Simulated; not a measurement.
# ClH5OSi2: two torsions

A grid of calculations on ClH₅OSi₂, SMILES O[SiH2][SiH2]Cl, to see where the energy is lowest and how it rises around there.

The runs use an electronic-structure code; RKS PBE-D4/def2-SVP.

**1. The system as given**

SMILES `O[SiH2][SiH2]Cl`, 9 atoms, charge 0, spin multiplicity 1.

Atoms are counted from 1 here; the program's logs count them from 0.

Bond lengths: O1–Si2 1.685 Å, O1–H5 0.978 Å, Si2–Si3 2.360 Å, Si2–H6 1.500 Å, Si2–H7 1.509 Å, Si3–Cl4 2.116 Å, Si3–H8 1.504 Å, Si3–H9 1.504 Å. Angles: Si2–O1–H5 111.8°, O1–Si2–Si3 104.5°, O1–Si2–H6 107.8°, O1–Si2–H7 113.5°, Si3–Si2–H6 113.7°, Si3–Si2–H7 108.6°, H6–Si2–H7 108.8°, Si2–Si3–Cl4 100.1°, Si2–Si3–H8 114.4°, Si2–Si3–H9 117.3°, Cl4–Si3–H8 107.2°, Cl4–Si3–H9 108.0°, H8–Si3–H9 108.8°.

As a file:

```xyz
9

O    -1.9338    0.3824   -0.0695
Si   -0.4295    0.9903    0.3833
Si    1.1134   -0.6202   -0.3872
Cl    0.0227   -2.3935   -0.0062
H    -1.9581   -0.5945   -0.0269
H    -0.2672    2.3370   -0.2576
H    -0.2642    1.1380    1.8763
H     1.3777   -0.5687   -1.8669
H     2.4276   -0.7172    0.3377
```

This geometry comes from a loose relaxation at PBE in a small basis, which is not shown.

**2. The minimum at this level**

Input file input.yaml:

```yaml
crystal:
  periodic: [false, false, false]
  atoms:
    - { symbol: O, position_ang: [-1.933835, 0.382373, -0.069518] }
    - { symbol: Si, position_ang: [-0.429452, 0.990292, 0.383293] }
    - { symbol: Si, position_ang: [1.11338, -0.620187, -0.387171] }
    - { symbol: Cl, position_ang: [0.022678, -2.39351, -0.006191] }
    - { symbol: H, position_ang: [-1.958126, -0.594464, -0.026885] }
    - { symbol: H, position_ang: [-0.267214, 2.336992, -0.257644] }
    - { symbol: H, position_ang: [-0.264204, 1.138045, 1.876263] }
    - { symbol: H, position_ang: [1.377695, -0.568739, -1.86689] }
    - { symbol: H, position_ang: [2.427578, -0.717201, 0.337743] }
basis:
  gaussian: { orbitals: def2-SVP }
hamiltonian:
  xc: pbe
  dispersion: d4
output:
  forces: true
relax:
  f_tol: 0.003
  max_steps: 120
```

Run with:

```sh
$ dft run input.yaml --threads 1 --pin off --max-ram 2560MiB --backend cpu --events-out ev --progress --plain --runs-dir out
```

Standard output:

```text
Warning: RAYON_NUM_THREADS=1 ignored (pool sized by the plan → 1); use --threads N
The last accepted step is kept in <dir> (removed where the run ends without a failure and the disk answers)
Engine: dft, aarch64-unknown-linux-gnu
Functional definition: PBE
  parameter kappa = 0.804
  parameter beta = 0.06672455060314922
  exchange = pbe_x(kappa = kappa, mu = beta*pi^2/3)
  correlation = pbe_c(beta = beta)
1020 factors; their error is unknown
mean field evaluation 1: about -30377.0598 eV, gradient 5.3e1 eV
mean field evaluation 2: about -30333.3534 eV, gradient 1.5e2 eV
mean field evaluation 4: about -30382.0905 eV, gradient 5.8e0 eV
mean field evaluation 8: about -30382.2126 eV, gradient 1.3e-1 eV
mean field evaluation 16: about -30382.1326 eV, gradient 9.2e-5 eV
mean field -30382.13257753 eV, -1116.5227784752 hartree, gradient 1.6e-5 eV, S^2 0.000000; 0 other end points of the search recorded, 0 dependent functions left out
the calculation of the forces begins
reference -30382.13261273 eV, -1116.5227797688 hartree; 29, 29 occupied and 64, 64 virtual orbitals, 1020 factors
relax step   1: F+E_penalty+E_count = -30382.35403758 eV  Δ(F+E_penalty+E_count) = +0.000e0 eV  max|allowed force component| = 6.829e-3 eV/Å  Δτ_max = 0.0000 Å  (26 SCF iters, accepted)
these checks for a lower state are left out or cut short: starts, cluster_reference, orbital_swaps, neighbouring_geometries, increment
1020 factors; their error is unknown
mean field -30382.13249767 eV, -1116.5227755403 hartree, gradient 1.4e-5 eV, S^2 0.000000; 0 other end points of the search recorded, 0 dependent functions left out
the calculation of the forces begins
reference -30382.13253286 eV, -1116.5227768337 hartree; 29, 29 occupied and 64, 64 virtual orbitals, 1020 factors
relax step   2: F+E_penalty+E_count = -30382.35404510 eV  Δ(F+E_penalty+E_count) = -7.518e-6 eV  max|allowed force component| = 8.147e-3 eV/Å  Δτ_max = 0.0055 Å  (21 SCF iters, accepted)
these checks for a lower state are left out or cut short: starts, cluster_reference, orbital_swaps, neighbouring_geometries, increment
1020 factors; their error is unknown
mean field -30382.13253326 eV, -1116.5227768484 hartree, gradient 5.2e-5 eV, S^2 0.000000; 0 other end points of the search recorded, 0 dependent functions left out
the calculation of the forces begins
reference -30382.13256846 eV, -1116.5227781418 hartree; 29, 29 occupied and 64, 64 virtual orbitals, 1020 factors
relax step   3: F+E_penalty+E_count = -30382.35406627 eV  Δ(F+E_penalty+E_count) = -2.117e-5 eV  max|allowed force component| = 4.610e-3 eV/Å  Δτ_max = 0.0015 Å  (18 SCF iters, accepted)
these checks for a lower state are left out or cut short: starts, cluster_reference, orbital_swaps, neighbouring_geometries, increment
1020 factors; their error is unknown
mean field evaluation 32: about -30382.1325 eV, gradient 1.3e-4 eV
mean field -30382.13254668 eV, -1116.5227773413 hartree, gradient 8.5e-6 eV, S^2 0.000000; 0 other end points of the search recorded, 0 dependent functions left out
the calculation of the forces begins
reference -30382.13258187 eV, -1116.5227786347 hartree; 29, 29 occupied and 64, 64 virtual orbitals, 1020 factors
relax step   4: F+E_penalty+E_count = -30382.35408548 eV  Δ(F+E_penalty+E_count) = -1.922e-5 eV  max|allowed force component| = 4.878e-3 eV/Å  Δτ_max = 0.0028 Å  (21 SCF iters, accepted)
these checks for a lower state are left out or cut short: starts, cluster_reference, orbital_swaps, neighbouring_geometries, increment
1020 factors; their error is unknown
mean field -30382.13256022 eV, -1116.5227778391 hartree, gradient 1.1e-5 eV, S^2 0.000000; 0 other end points of the search recorded, 0 dependent functions left out
the calculation of the forces begins
reference -30382.13259542 eV, -1116.5227791325 hartree; 29, 29 occupied and 64, 64 virtual orbitals, 1020 factors
relax step   5: F+E_penalty+E_count = -30382.35412654 eV  Δ(F+E_penalty+E_count) = -4.106e-5 eV  max|allowed force component| = 5.660e-3 eV/Å  Δτ_max = 0.0096 Å  (28 SCF iters, accepted)
these checks for a lower state are left out or cut short: starts, cluster_reference, orbital_swaps, neighbouring_geometries, increment
1020 factors; their error is unknown
mean field -30382.13258505 eV, -1116.5227787515 hartree, gradient 1.1e-5 eV, S^2 0.000000; 0 other end points of the search recorded, 0 dependent functions left out
the calculation of the forces begins
reference -30382.13262024 eV, -1116.5227800446 hartree; 29, 29 occupied and 64, 64 virtual orbitals, 1020 factors
relax step   6: F+E_penalty+E_count = -30382.35415911 eV  Δ(F+E_penalty+E_count) = -3.257e-5 eV  max|allowed force component| = 5.557e-3 eV/Å  Δτ_max = 0.0115 Å  (28 SCF iters, accepted)
these checks for a lower state are left out or cut short: starts, cluster_reference, orbital_swaps, neighbouring_geometries, increment
1020 factors; their error is unknown
mean field -30382.13260787 eV, -1116.5227795899 hartree, gradient 7.8e-6 eV, S^2 0.000000; 0 other end points of the search recorded, 0 dependent functions left out
the calculation of the forces begins
reference -30382.13264305 eV, -1116.5227808829 hartree; 29, 29 occupied and 64, 64 virtual orbitals, 1020 factors
relax step   7: F+E_penalty+E_count = -30382.35417121 eV  Δ(F+E_penalty+E_count) = -1.210e-5 eV  max|allowed force component| = 3.842e-3 eV/Å  Δτ_max = 0.0066 Å  (22 SCF iters, accepted)
these checks for a lower state are left out or cut short: starts, cluster_reference, orbital_swaps, neighbouring_geometries, increment
1020 factors; their error is unknown
mean field -30382.13261537 eV, -1116.5227798658 hartree, gradient 5.3e-5 eV, S^2 0.000000; 0 other end points of the search recorded, 0 dependent functions left out
the calculation of the forces begins
reference -30382.13265056 eV, -1116.5227811588 hartree; 29, 29 occupied and 64, 64 virtual orbitals, 1020 factors
relax step   8: F+E_penalty+E_count = -30382.35417278 eV  Δ(F+E_penalty+E_count) = -1.572e-6 eV  max|allowed force component| = 2.312e-3 eV/Å  Δτ_max = 0.0009 Å  (17 SCF iters, accepted)
1020 factors; their error is unknown
mean field evaluation 64: about -30382.0877 eV, gradient 5.9e0 eV
mean field -30382.13261537 eV, -1116.5227798658 hartree, gradient 5.3e-5 eV, S^2 0.000000; 1 other end points of the search recorded, 0 dependent functions left out
the calculation of the forces begins
reference -30382.13265056 eV, -1116.5227811588 hartree; 29, 29 occupied and 64, 64 virtual orbitals, 1020 factors
Total energy: -30382.35420797 eV, -1116.5309232434 hartree
Atom 0 at    -1.935770     0.372947    -0.048276 Å, force     0.002154    -0.000648     0.000841 eV/Å
Atom 1 at    -0.430308     0.992891     0.382668 Å, force    -0.002312    -0.000002    -0.000052 eV/Å
Atom 2 at     1.111828    -0.619852    -0.387830 Å, force     0.000237    -0.002132    -0.000738 eV/Å
Atom 3 at     0.008067    -2.391715    -0.037308 Å, force     0.000157     0.001274    -0.000174 eV/Å
Atom 4 at    -1.948513    -0.604702    -0.014411 Å, force     0.000211     0.001376    -0.000122 eV/Å
Atom 5 at    -0.277733     2.333017    -0.274818 Å, force     0.000266    -0.000788     0.000448 eV/Å
Atom 6 at    -0.251597     1.159025     1.872140 Å, force    -0.000246    -0.000028    -0.000949 eV/Å
Atom 7 at     1.397286    -0.557031    -1.863296 Å, force    -0.000265     0.000235     0.000908 eV/Å
Atom 8 at     2.415241    -0.730979     0.354130 Å, force    -0.000201     0.000712    -0.000162 eV/Å
Dipole moment:     0.252116     0.062974     0.003516 e Å
```

Wall time 24 s (1 thread of Arm Neoverse V1, shared host); peak memory 0.12 GiB.

Step by step:

```
step  energy from step 1 (eV)  largest force component (eV/Å)
   1                   0.0000                          0.0068
   2                   0.0000                          0.0081
   3                   0.0000                          0.0046
   4                   0.0000                          0.0049
   5                  -0.0001                          0.0057
   6                  -0.0001                          0.0056
   7                  -0.0001                          0.0038
   8                  -0.0001                          0.0023
```

Distances of close pairs at the start and the end, largest changes first:

```
   bond  before (Å)  after (Å)  change (Å)
Si2–Si3       2.360      2.361      +0.001
 O1–Si2       1.685      1.684      -0.000
Si3–Cl4       2.116      2.117      +0.000
 Si2–H6       1.500      1.501      +0.000
  O1–H5       0.978      0.978      +0.000
 Si3–H8       1.504      1.504      +0.000
 Si3–H9       1.504      1.504      -0.000
 Si2–H7       1.509      1.509      -0.000
```

**3. Setting up the map**

First coordinate, dihedral O1–Si2–Si3–Cl4: 12 values from −180 to 150 °, periodic. Second coordinate, dihedral H5–O1–Si2–Si3: 12 values from −180 to 150 °, periodic.

Energies count from the relaxed molecule at the same level. Points are written as (first, second).

Below, 3 of the grid's runs; all are launched alike.

[end of part 1 of 2]
